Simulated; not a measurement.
# Ca3CdF8: the cell at several levels of theory, part 3 of 3

The system is Ca3CdF8 (fluorite host), a generated structure that needn't be the ground state.

Plane waves.

### Step 4. Relaxing with PBEsol

It starts from the cell of step 2.

input.yaml

```yaml
crystal:
  lattice:
    - [3.8951115864, -5.5044424632, 0.0]
    - [3.8951115864, 5.5044424632, 0.0]
    - [0.0, 0.0, 3.8896477537]
  atoms:
    - { symbol: Ca, position: [0.0, 0.0, 0.0] }
    - { symbol: F, position: [0.3750454952, 0.6249545048, 0.5] }
    - { symbol: F, position: [0.1253260496, 0.8746739504, 0.5] }
    - { symbol: Ca, position: [0.5, 0.0, 0.5] }
    - { symbol: F, position: [0.8748693122, 0.624729192, 0.0] }
    - { symbol: F, position: [0.624729192, 0.8748693122, 0.0] }
    - { symbol: Ca, position: [0.0, 0.5, 0.5] }
    - { symbol: F, position: [0.375270808, 0.1251306878, 0.0] }
    - { symbol: F, position: [0.1251306878, 0.375270808, 0.0] }
    - { symbol: Cd, position: [0.5, 0.5, 0.0] }
    - { symbol: F, position: [0.8746739504, 0.1253260496, 0.5] }
    - { symbol: F, position: [0.6249545048, 0.3750454952, 0.5] }
kpoints:
  mp_grid: { grid: [4, 4, 6] }
hamiltonian:
  xc: pbesol
scf:
  occupations: { method: fermi_dirac, width: 0.02 }
relax:
  f_tol: 0.005
  cell: {}
```

Log:

```text
Engine: dft, x86_64-unknown-linux-gnu
Pseudopotentials: kind: paw
Pseudopotential: Ca, paw, valence charge 10, recommended cutoff 420 eV (normal), Ca.paw
Pseudopotential: F, paw, valence charge 7, recommended cutoff 420 eV (normal), F.paw
Pseudopotential: Cd, paw, valence charge 20, recommended cutoff 420 eV (normal), Cd.paw
Functional definition: PBEsol
  exchange = pbesol_x
  correlation = pbesol_c
Crystal: 12 atoms, lattice volume = 166.791 Å³
Basis set: ecut = 420 eV, 3251 PW (Γ), exchange–correlation on 96×96×54 points (8 copies of the dense FFT grid, shifted against one another)
Bands: 65, of which v1, the nominal top of the filled ones, is band 53 counted from 1 (52 counted from 0)
Symmetry: 8 space group operations
Space group: Cmmm (ITA 65), of the structure as read, at distance tolerance 5.5e-5 Å
k-points: 28 of 96
Non-local potential: Ca, projectors of the file, l = 0: 3, l = 1: 2, l = 2: 2
Non-local potential: F, projectors of the file, l = 0: 2, l = 1: 2, l = 2: 1
Non-local potential: Cd, projectors of the file, l = 0: 3, l = 1: 2, l = 2: 2, l = 3: 1
PAW form: soft (Blöchl's): semilocal exchange-correlation on the pseudo side does not see the compensation charge
PAW frozen core: Ca, regenerated for the run's functional, and the local potential with it (the file was generated under x = pbe(κ = 0.804, μ = 0.2195149727645171), c = pbe(β = 0.06672455060314922))
PAW frozen core: F, regenerated for the run's functional, and the local potential with it (the file was generated under x = pbe(κ = 0.804, μ = 0.2195149727645171), c = pbe(β = 0.06672455060314922))
PAW frozen core: Cd, regenerated for the run's functional, and the local potential with it (the file was generated under x = pbe(κ = 0.804, μ = 0.2195149727645171), c = pbe(β = 0.06672455060314922))
PAW one-centre angular grid: Ca, 110 points (default); XC on 64 Gauss nodes
PAW one-centre angular grid: F, 110 points (default); XC on 64 Gauss nodes
PAW one-centre angular grid: Cd, 590 points (default); XC on 64 Gauss nodes
Initial density: superposition of atomic densities (neutral atoms: chi_scale 0, normalization atom), corrected by the library's trained network
Initial wavefunctions: pseudopotential atomic-orbital guess
Functional: x = pbesol(κ = 0.804, μ = 0.12345679012345678), c = pbesol(β = 0.046)
SCF iter   1: F=—  HF=-19988.467388 eV  |F-HF|=—  |Δ(HF+E_count)|=         —  Δρ=1.48e-2  dr2=2.34e-1  ethr=1.77e-3  ⟨swp⟩=9.2  Hψ=8494  notcnv=0  defer=9
preconditioner: auto → Resta (q_TF=auto, 2.530 Å⁻¹)  ε∞=3.7  [insulator: Δε(μ)=4.766 eV  Ē_g=16.739 eV  σ=0.020 eV  W_gap=1.00  n_scr=48 (ndim 8)  ℏωp=27.6 eV  f_vac=0.129  D(μ)=0.00/eV (n_scr^D=0)  ε∞_Penn≈3.7]
SCF iter   2: F=—  HF=-19988.400994 eV  |F-HF|=—  |Δ(HF+E_count)|=   6.64e-2  Δρ=2.89e-3  dr2=5.61e-3  ethr=2.20e-4  ⟨swp⟩=2.0  Hψ=3527  notcnv=0  defer=111
SCF iter   3: F=—  HF=-19988.400475 eV  |F-HF|=—  |Δ(HF+E_count)|=   5.19e-4  Δρ=1.03e-3  dr2=1.19e-3  ethr=5.29e-6  ⟨swp⟩=2.7  Hψ=3069  notcnv=0  defer=112
SCF iter   4: F=—  HF=-19988.400854 eV  |F-HF|=—  |Δ(HF+E_count)|=   3.79e-4  Δρ=2.90e-4  dr2=1.04e-4  ethr=1.13e-6  ⟨swp⟩=2.0  Hψ=3303  notcnv=0  defer=112
SCF iter   5: F=—  HF=-19988.400134 eV  |F-HF|=—  |Δ(HF+E_count)|=   7.20e-4  Δρ=9.40e-5  dr2=1.14e-5  ethr=9.80e-8  ⟨swp⟩=2.0  Hψ=3161  notcnv=0  defer=112
SCF iter   6: F=—  HF=-19988.400086 eV  |F-HF|=—  |Δ(HF+E_count)|=   4.76e-5  Δρ=3.78e-5  dr2=2.03e-6  ethr=1.08e-8  ⟨swp⟩=2.0  Hψ=3192  notcnv=0  defer=112
SCF iter   7: F=—  HF=-19988.400089 eV  |F-HF|=—  |Δ(HF+E_count)|=   2.59e-6  Δρ=1.15e-5  dr2=3.00e-7  ethr=1.92e-9  ⟨swp⟩=2.0  Hψ=2936  notcnv=0  defer=112
SCF iter   8: F=-19988.400090 eV  HF=-19988.400090 eV  |F-HF|=3.54e-8  |Δ(HF+E_count)|=   1.04e-6  Δρ=4.50e-6  dr2=2.41e-8  ethr=9.43e-11  ⟨swp⟩=4.0  Hψ=5699  notcnv=0
SCF 1 converged in 8 iterations: F = -19988.400090 eV  dr2 = 2.41e-8
relax step   1: F+E_penalty+E_count = -19988.40008983 eV  Δ(F+E_penalty+E_count) = +0.000e0 eV  max|allowed force component| = 5.196e-2 eV/Å  Δτ_max = 0.0000 Å  P = -4.116 GPa  Ω = 166.791 Å³  (8 SCF iters, dr2 threshold 1.00e-7 eV, accepted)
Crystal: 12 atoms, lattice volume = 159.060 Å³
Basis set: ecut = 420 eV, 3083 PW (Γ), exchange–correlation on 96×96×54 points (8 copies of the dense FFT grid, shifted against one another)
Initial density: handed on by an earlier stage of this run
Initial wavefunctions: those handed on with the density
iter 1 solved again at ethr=4.93e-5 eV; its pass at ethr=3.10e-3 eV (dr2=5.22e-2 eV) is discarded
SCF iter   1: F=—  HF=-19988.552520 eV  |F-HF|=—  |Δ(HF+E_count)|=         —  Δρ=4.73e-3  dr2=5.23e-2  ethr=4.93e-5  ⟨swp⟩=2.6  Hψ=7535  notcnv=0  defer=2
preconditioner: auto → Resta (q_TF=auto, 2.550 Å⁻¹)  ε∞=3.8  [insulator: Δε(μ)=5.132 eV  Ē_g=17.007 eV  σ=0.020 eV  W_gap=1.00  n_scr=48 (ndim 8)  ℏωp=28.2 eV  f_vac=0.110  D(μ)=0.00/eV (n_scr^D=0)  ε∞_Penn≈3.8]
SCF iter   2: F=—  HF=-19988.536413 eV  |F-HF|=—  |Δ(HF+E_count)|=   1.61e-2  Δρ=2.60e-3  dr2=1.09e-2  ethr=4.93e-5  ⟨swp⟩=3.3  Hψ=3156  notcnv=0  defer=1
SCF iter   3: F=—  HF=-19988.532865 eV  |F-HF|=—  |Δ(HF+E_count)|=   3.55e-3  Δρ=1.02e-3  dr2=2.54e-3  ethr=1.03e-5  ⟨swp⟩=2.5  Hψ=3233  notcnv=0  defer=224
SCF iter   4: F=—  HF=-19988.533099 eV  |F-HF|=—  |Δ(HF+E_count)|=   2.33e-4  Δρ=3.52e-4  dr2=2.37e-4  ethr=2.39e-6  ⟨swp⟩=2.0  Hψ=2578  notcnv=0  defer=224
SCF iter   5: F=—  HF=-19988.532881 eV  |F-HF|=—  |Δ(HF+E_count)|=   2.18e-4  Δρ=1.39e-4  dr2=3.22e-5  ethr=2.24e-7  ⟨swp⟩=2.0  Hψ=2546  notcnv=0  defer=224
SCF iter   6: F=—  HF=-19988.532945 eV  |F-HF|=—  |Δ(HF+E_count)|=   6.38e-5  Δρ=5.48e-5  dr2=4.05e-6  ethr=3.04e-8  ⟨swp⟩=2.0  Hψ=2407  notcnv=0  defer=224
SCF iter   7: F=—  HF=-19988.532955 eV  |F-HF|=—  |Δ(HF+E_count)|=   9.75e-6  Δρ=4.48e-5  dr2=1.92e-6  ethr=1.13e-9  ⟨swp⟩=4.5  Hψ=6099  notcnv=0
SCF iter   8: F=-19988.532955 eV  HF=-19988.532955 eV  |F-HF|=2.02e-7  |Δ(HF+E_count)|=   2.98e-7  Δρ=8.07e-6  dr2=6.81e-8  ethr=1.13e-9  ⟨swp⟩=4.0  Hψ=5685  notcnv=0
SCF 2 converged in 8 iterations: F = -19988.532955 eV  dr2 = 6.81e-8
relax step   2: F+E_penalty+E_count = -19988.53295515 eV  Δ(F+E_penalty+E_count) = -1.329e-1 eV  max|allowed force component| = 3.835e-2 eV/Å  Δτ_max = 0.0073 Å  P = +0.066 GPa  Ω = 159.060 Å³  energy of the carried Pulay correction = +3.097e-2 eV  (8 SCF iters, dr2 threshold 1.20e-6 eV, accepted)
Crystal: 12 atoms, lattice volume = 159.146 Å³
Basis set: ecut = 420 eV, 3087 PW (Γ), exchange–correlation on 96×96×54 points (8 copies of the dense FFT grid, shifted against one another)
iter 1 solved again at ethr=1.94e-7 eV; its pass at ethr=3.10e-3 eV (dr2=2.06e-4 eV) is discarded
SCF iter   1: F=—  HF=-19988.533024 eV  |F-HF|=—  |Δ(HF+E_count)|=         —  Δρ=5.69e-4  dr2=2.22e-4  ethr=1.94e-7  ⟨swp⟩=3.0  Hψ=6157  notcnv=0  defer=1
preconditioner: auto → Resta (q_TF=auto, 2.550 Å⁻¹)  ε∞=3.7  [insulator: Δε(μ)=5.176 eV  Ē_g=17.084 eV  σ=0.020 eV  W_gap=1.00  n_scr=48 (ndim 8)  ℏωp=28.2 eV  f_vac=0.116  D(μ)=0.00/eV (n_scr^D=0)  ε∞_Penn≈3.7]
SCF iter   2: F=—  HF=-19988.532953 eV  |F-HF|=—  |Δ(HF+E_count)|=   7.04e-5  Δρ=2.74e-4  dr2=4.60e-5  ethr=1.94e-7  ⟨swp⟩=2.0  Hψ=2510  notcnv=0
SCF iter   3: F=—  HF=-19988.532976 eV  |F-HF|=—  |Δ(HF+E_count)|=   2.28e-5  Δρ=6.28e-5  dr2=2.98e-6  ethr=4.34e-8  ⟨swp⟩=2.0  Hψ=2985  notcnv=0
SCF iter   4: F=—  HF=-19988.532975 eV  |F-HF|=—  |Δ(HF+E_count)|=   5.72e-7  Δρ=2.14e-5  dr2=2.96e-7  ethr=2.81e-9  ⟨swp⟩=2.0  Hψ=3065  notcnv=0
SCF iter   5: F=-19988.532975 eV  HF=-19988.532975 eV  |F-HF|=1.84e-8  |Δ(HF+E_count)|=   5.31e-9  Δρ=6.15e-6  dr2=4.86e-8  ethr=8.67e-11  ⟨swp⟩=4.0  Hψ=5701  notcnv=0
SCF 3 converged in 5 iterations: F = -19988.532975 eV  dr2 = 4.86e-8
relax step   3: F+E_penalty+E_count = -19988.53297535 eV  Δ(F+E_penalty+E_count) = -2.020e-5 eV  max|allowed force component| = 1.064e-2 eV/Å  Δτ_max = 0.0052 Å  P = -0.001 GPa  Ω = 159.146 Å³  energy of the carried Pulay correction = +3.062e-2 eV  (5 SCF iters, dr2 threshold 9.19e-8 eV, accepted)
[... 9 lines left out ...]
relax step   4: F+E_penalty+E_count = -19988.53298182 eV  Δ(F+E_penalty+E_count) = -6.466e-6 eV  max|allowed force component| = 5.267e-4 eV/Å  Δτ_max = 0.0010 Å  P = -0.002 GPa  Ω = 159.152 Å³  energy of the carried Pulay correction = +3.059e-2 eV  (5 SCF iters, dr2 threshold 7.08e-9 eV, accepted)
[... 12 lines left out ...]
relax step   5: F+E_penalty+E_count = -19988.51050221 eV  Δ(F+E_penalty+E_count) = +2.248e-2 eV  max|allowed force component| = 5.855e-4 eV/Å  Δτ_max = 0.0000 Å  P = -0.315 GPa  Ω = 159.152 Å³  stress off target by 3.19e-1 GPa  SCF on the basis re-selected at this cell (its energy is not comparable with the rows above)  (7 SCF iters)
[... 11 lines left out ...]
relax step   6: F+E_penalty+E_count = -19988.51305248 eV  Δ(F+E_penalty+E_count) = -2.550e-3 eV  max|allowed force component| = 2.228e-4 eV/Å  Δτ_max = 0.0003 Å  P = -0.011 GPa  Ω = 158.647 Å³  energy of the carried Pulay correction = +2.039e-3 eV  (5 SCF iters, dr2 threshold 2.54e-7 eV, accepted)
iter 1 solved again at ethr=5.20e-8 eV; its pass at ethr=3.10e-3 eV (dr2=5.51e-5 eV) is discarded
SCF iter   1: F=—  HF=-19988.510578 eV  |F-HF|=—  |Δ(HF+E_count)|=         —  Δρ=4.56e-5  dr2=7.79e-7  ethr=5.20e-8  ⟨swp⟩=3.4  Hψ=15438  notcnv=0
preconditioner: auto → Resta (q_TF=auto, 2.551 Å⁻¹)  ε∞=3.7  [insulator: Δε(μ)=5.196 eV  Ē_g=17.100 eV  σ=0.020 eV  W_gap=1.00  n_scr=48 (ndim 8)  ℏωp=28.3 eV  f_vac=0.119  D(μ)=0.00/eV (n_scr^D=0)  ε∞_Penn≈3.7]
SCF iter   2: F=—  HF=-19988.510923 eV  |F-HF|=—  |Δ(HF+E_count)|=   3.45e-4  Δρ=2.10e-5  dr2=3.25e-7  ethr=7.35e-10  ⟨swp⟩=2.0  Hψ=3277  notcnv=0
SCF iter   3: F=—  HF=-19988.510923 eV  |F-HF|=—  |Δ(HF+E_count)|=   1.01e-7  Δρ=1.06e-5  dr2=6.68e-8  ethr=3.07e-10  ⟨swp⟩=2.0  Hψ=2481  notcnv=0
SCF iter   4: F=—  HF=-19988.510923 eV  |F-HF|=—  |Δ(HF+E_count)|=   1.00e-7  Δρ=5.52e-6  dr2=1.97e-8  ethr=6.30e-11  ⟨swp⟩=2.0  Hψ=2436  notcnv=0
SCF iter   5: F=—  HF=-19988.510923 eV  |F-HF|=—  |Δ(HF+E_count)|=   3.10e-8  Δρ=1.80e-6  dr2=4.41e-9  ethr=1.86e-11  ⟨swp⟩=2.0  Hψ=3078  notcnv=0
SCF iter   6: F=—  HF=-19988.510923 eV  |F-HF|=—  |Δ(HF+E_count)|=   8.44e-9  Δρ=8.04e-7  dr2=8.49e-10  ethr=4.16e-12  ⟨swp⟩=2.0  Hψ=2756  notcnv=0
SCF iter   7: F=-19988.510923 eV  HF=-19988.510923 eV  |F-HF|=3.64e-12  |Δ(HF+E_count)|=   2.31e-9  Δρ=1.11e-7  dr2=1.60e-11  ethr=1.00e-12  ⟨swp⟩=4.5  Hψ=7487  notcnv=0
SCF 7 converged in 7 iterations: F = -19988.510923 eV  dr2 = 1.60e-11
relax step   7: F+E_penalty+E_count = -19988.51092320 eV  Δ(F+E_penalty+E_count) = +2.129e-3 eV  max|allowed force component| = 2.379e-4 eV/Å  Δτ_max = 0.0000 Å  P = -0.028 GPa  Ω = 158.647 Å³  stress off target by 4.79e-2 GPa  SCF on the basis re-selected at this cell (its energy is not comparable with the rows above)  (7 SCF iters)
basis re-selected at this cell: Δ(F+E_penalty+E_count) = +2.129e-3 eV, ΔP = -0.016 GPa vs the last step (what re-selecting the basis moved, of the pressure what is left beyond the Pulay correction that the steps carried, after the strain that the cell walked since its last selection, with what the two solves' SCF thresholds leave and, on support functions, any second-order correction that the steps lacked; it is no measure of the basis error at this ecutwfc). This SCF's stress stands 4.79e-2 GPa from its target on what of the cell is left free (relax.cell.stress_tol is 5.00e-2 GPa) and its largest allowed force component is 2.38e-4 eV/Å (relax.f_tol is 5.00e-3 eV/Å): within both
SCF converged after 7 iterations
Free energy (F): -19988.510923 eV
Harris-Foulkes:  -19988.510923 eV  (|F-HF|=3.64e-12)
Internal energy: -19988.510923 eV  (E = F + TS)
E sigma→0 (E₀):  -19988.510923 eV
Fermi energy:    6.813691 eV
--- Per-component energies (eV) ---
  E_band       = -1050.916998
  E_kinetic    = 2994.788838
  E_local      = -10075.336739  (includes V_loc(G=0)·N_el)
  E_nonlocal   = 823.838944
  E_hartree    = 4010.217261
  E_xc         = -1215.465676
  E_vxc        = -1547.971969  (∫ρ·V_xc dr)
  E_paw        = -8077.367895  (= ΣΔE_a)
  E_vpaw       = -1266.686873  (= ΣTr[D̂ρ^β])
  E_aug_tail   = 0.016154  (compensation charges beyond the density's cutoff)
  E_ewald      = -8450.239693
  E_core_change = 1.037884  (= ΣΔE_core)
  E_smearing   = -0.000000  (= −TS)
  E_closure    = -0.000000  (closes the sum)
  Σ components = -19988.510923   (vs F -19988.510923, Δ=0.00e0)
--- Forces (eV/Å), atoms counted from 1 ---
  atom   1  Ca     0.00000000    -0.00000000     0.00000000
  atom   2  F      0.00000000    -0.00000477     0.00000000
  atom   3  F     -0.00000000    -0.00023787     0.00000000
  atom   4  Ca     0.00000000     0.00000000     0.00000000
  atom   5  F     -0.00007244     0.00008407     0.00000000
  atom   6  F     -0.00007244    -0.00008407     0.00000000
  atom   7  Ca     0.00000000     0.00000000     0.00000000
  atom   8  F      0.00007244     0.00008407     0.00000000
  atom   9  F      0.00007244    -0.00008407     0.00000000
  atom  10  Cd     0.00000000     0.00000000     0.00000000
  atom  11  F      0.00000000     0.00023787     0.00000000
  atom  12  F     -0.00000000     0.00000477     0.00000000
  max |Σ_I F_I| component: 2.17e-19 eV/Å
--- Stress (GPa, compression-positive) ---
       -0.022164       0.000000       0.000000
        0.000000      -0.012691      -0.000000
        0.000000      -0.000000      -0.047916
  P = ⅓ Tr σ = -0.0276 GPa (-0.276 kbar)
--- Band table (eV; the first three rows and the last of 28) ---
  k-point 0: bands = ["-93.8665", "-55.0053", "-55.0027", "-54.9986", "-31.6543", "-31.6085", "-31.6049", "-16.1441", "-15.9472", "-15.8936", "-15.8611", "-15.5390", "-15.5102", "-15.3824", "-15.0423", "-12.7897", "-12.7639", "-12.7216", "-12.7143", "-12.7063", "-12.7010", "-12.3309", "-12.3094", "-12.0575", "-0.7535", "-0.5999", "-0.5116", "-0.2814", "-0.0421", "1.1227", "1.9955", "2.0244", "2.0334", "2.1412", "2.1424", "2.2626", "2.5717", "2.6032", "2.6191", "2.6860", "2.8699", "2.9435", "3.0093", "3.1129", "3.1703", "3.1805", "3.3894", "3.7151", "3.7191", "3.7203", "3.9642", "4.0107", "4.1436", "9.3977", "12.3571", "13.3426", "13.3445", "13.4477", "13.5289", "13.5310", "14.0337", "14.0796", "14.1076", "14.1707", "14.2957"]
  k-point 1: bands = ["-93.8665", "-55.0053", "-55.0026", "-54.9989", "-31.6489", "-31.6071", "-31.6016", "-16.0643", "-15.9634", "-15.8784", "-15.8226", "-15.6070", "-15.5937", "-15.4888", "-15.0924", "-12.7585", "-12.7251", "-12.7148", "-12.6702", "-12.6121", "-12.6106", "-12.3875", "-12.3273", "-12.1327", "-0.6171", "-0.5155", "-0.4817", "-0.2700", "-0.1141", "1.0574", "1.8571", "1.9935", "2.0845", "2.1308", "2.2019", "2.2765", "2.2969", "2.3477", "2.4661", "2.9057", "2.9180", "2.9221", "2.9946", "3.2676", "3.3751", "3.4303", "3.4469", "3.6036", "3.6546", "3.7078", "3.8834", "3.9114", "4.1139", "9.8446", "12.4875", "13.0652", "13.1485", "13.4208", "13.5945", "13.6271", "13.7177", "14.1657", "14.3228", "14.3699", "14.5939"]
  k-point 2: bands = ["-93.8664", "-55.0052", "-55.0026", "-54.9996", "-31.6374", "-31.6052", "-31.5949", "-16.0009", "-15.8968", "-15.7988", "-15.7861", "-15.7826", "-15.7413", "-15.5765", "-15.2523", "-12.7657", "-12.7269", "-12.7204", "-12.4914", "-12.4586", "-12.4392", "-12.4109", "-12.3880", "-12.2806", "-0.4515", "-0.4206", "-0.2756", "-0.2421", "-0.1579", "0.9441", "1.6409", "1.6937", "1.8555", "2.0506", "2.1517", "2.3102", "2.4342", "2.4859", "2.5633", "2.7976", "2.8650", "2.9014", "2.9464", "3.1332", "3.3247", "3.3942", "3.6760", "3.7234", "3.7293", "3.7350", "3.7697", "4.0480", "4.0825", "10.8336", "12.6270", "12.6877", "12.9203", "13.4889", "13.5637", "13.8195", "13.8331", "14.0275", "14.1023", "14.3488", "14.4817"]
  k-point 27: bands = ["-93.8664", "-55.0052", "-55.0026", "-54.9999", "-31.6310", "-31.6048", "-31.5916", "-16.1607", "-16.1059", "-15.9365", "-15.7999", "-15.5445", "-15.5156", "-15.3827", "-15.3810", "-12.7872", "-12.7853", "-12.7795", "-12.7664", "-12.7218", "-12.4572", "-12.2442", "-12.1442", "-12.0404", "-0.4489", "-0.3984", "-0.3838", "-0.1138", "-0.0607", "0.7403", "1.5794", "1.7772", "2.0125", "2.0436", "2.3262", "2.3346", "2.6228", "2.6483", "2.6504", "2.6656", "2.7066", "2.9298", "2.9562", "3.0269", "3.0653", "3.1156", "3.1655", "3.6438", "3.8779", "3.9872", "3.9938", "4.0266", "4.1669", "11.3873", "12.5184", "12.5394", "13.5189", "13.5359", "13.7635", "13.9005", "13.9767", "14.0164", "14.1117", "14.3634", "14.3720"]
--- Relaxed structure (5 steps of the walk, 5 accepted, 2 SCFs on fresh bases) ---
  F+E_penalty+E_count = -19988.51092320 eV   max|allowed force component| = 2.379e-4 eV/Å   (the final SCF, on the basis selected at the relaxed cell)
  cell:  # Å, volume = 158.6472 Å³
    - [3.830524915619377, -5.412684065228301, 0.0]
    - [3.830524915619377, 5.412684065228301, 0.0]
    - [0.0, 0.0, 3.825881730455615]
  atoms:
    - { symbol: Ca, position: [-3.3923257301042854e-20, -2.058684356138571e-20, 0.0] }
    - { symbol: F, position: [0.37532585323619827, 0.624674146763802, 0.5] }
    - { symbol: F, position: [0.1253634159507913, 0.8746365840492085, 0.5] }
    - { symbol: Ca, position: [0.5, -5.551115123125783e-17, 0.5] }
    - { symbol: F, position: [0.8744564804014954, 0.6245429064550507, 0.0] }
    - { symbol: F, position: [0.6245429064550507, 0.8744564804014954, 0.0] }
    - { symbol: Ca, position: [-5.551115123125783e-17, 0.5, 0.5] }
    - { symbol: F, position: [0.37545709354494944, 0.12554351959850468, 0.0] }
    - { symbol: F, position: [0.12554351959850468, 0.37545709354494944, 0.0] }
    - { symbol: Cd, position: [0.5, 0.5, 0.0] }
    - { symbol: F, position: [0.8746365840492085, 0.1253634159507913, 0.5] }
    - { symbol: F, position: [0.624674146763802, 0.37532585323619827, 0.5] }
```

Wall time 9 s (1 × NVIDIA H100 80GB HBM3 with 2 threads of AMD EPYC 7R13 (Zen 3), shared host); peak host memory 1 GiB.

Step by step:

| step | energy change (meV/atom) | largest force (eV/Å) | pressure (GPa) | volume (Å³/atom) |
| --- | --- | --- | --- | --- |
| 1 | 0.0 | 0.0520 | -4.12 | 13.899 |
| 2 | -11.1 | 0.0383 | 0.07 | 13.255 |
| 3 | -11.1 | 0.0106 | 0.00 | 13.262 |
| 4 | -11.1 | 0.0005 | 0.00 | 13.263 |
| 5 | -9.2 | 0.0006 | -0.31 | 13.263 |
| 6 | -9.4 | 0.0002 | -0.01 | 13.221 |
| 7 | -9.2 | 0.0002 | -0.03 | 13.221 |

Steps 5, 7 solve the same cell on a plane-wave basis chosen anew, so the energy can jump there without a move.

The table lists every geometry solved, with passes on a fresh basis, whose energies don't compare exactly with the rows above.

|  | before | after | change |
| --- | --- | --- | --- |
| a (Å) | 7.790 | 7.661 | -1.66 % |
| b (Å) | 11.009 | 10.825 | -1.67 % |
| c (Å) | 3.890 | 3.826 | -1.64 % |
| volume (Å³/atom) | 13.899 | 13.221 | -4.88 % |
| shortest distance (Å) | 2.382 | 2.341 | -1.72 % |
| space group | Cmmm | Cmmm | same |

### Step 5. All levels compared

This closing draws on all 3 parts.

| level | a (Å) | b (Å) | c (Å) | volume (Å³/atom) | space group | SCF geometries |
| --- | --- | --- | --- | --- | --- | --- |
| PBE | 7.790 | 11.009 | 3.890 | 13.899 | Cmmm | 8 |
| r2SCAN | 7.679 | 10.854 | 3.835 | 13.318 | Cmmm | 5 |
| PBEsol | 7.661 | 10.825 | 3.826 | 13.221 | Cmmm | 7 |

What this shows: From the start to the first minimum the volume moved by +6.2 %. The volume runs from PBEsol (least) to PBE (most), a spread of 5.1 %, or 1.7 % in length if all axes shared it alike.
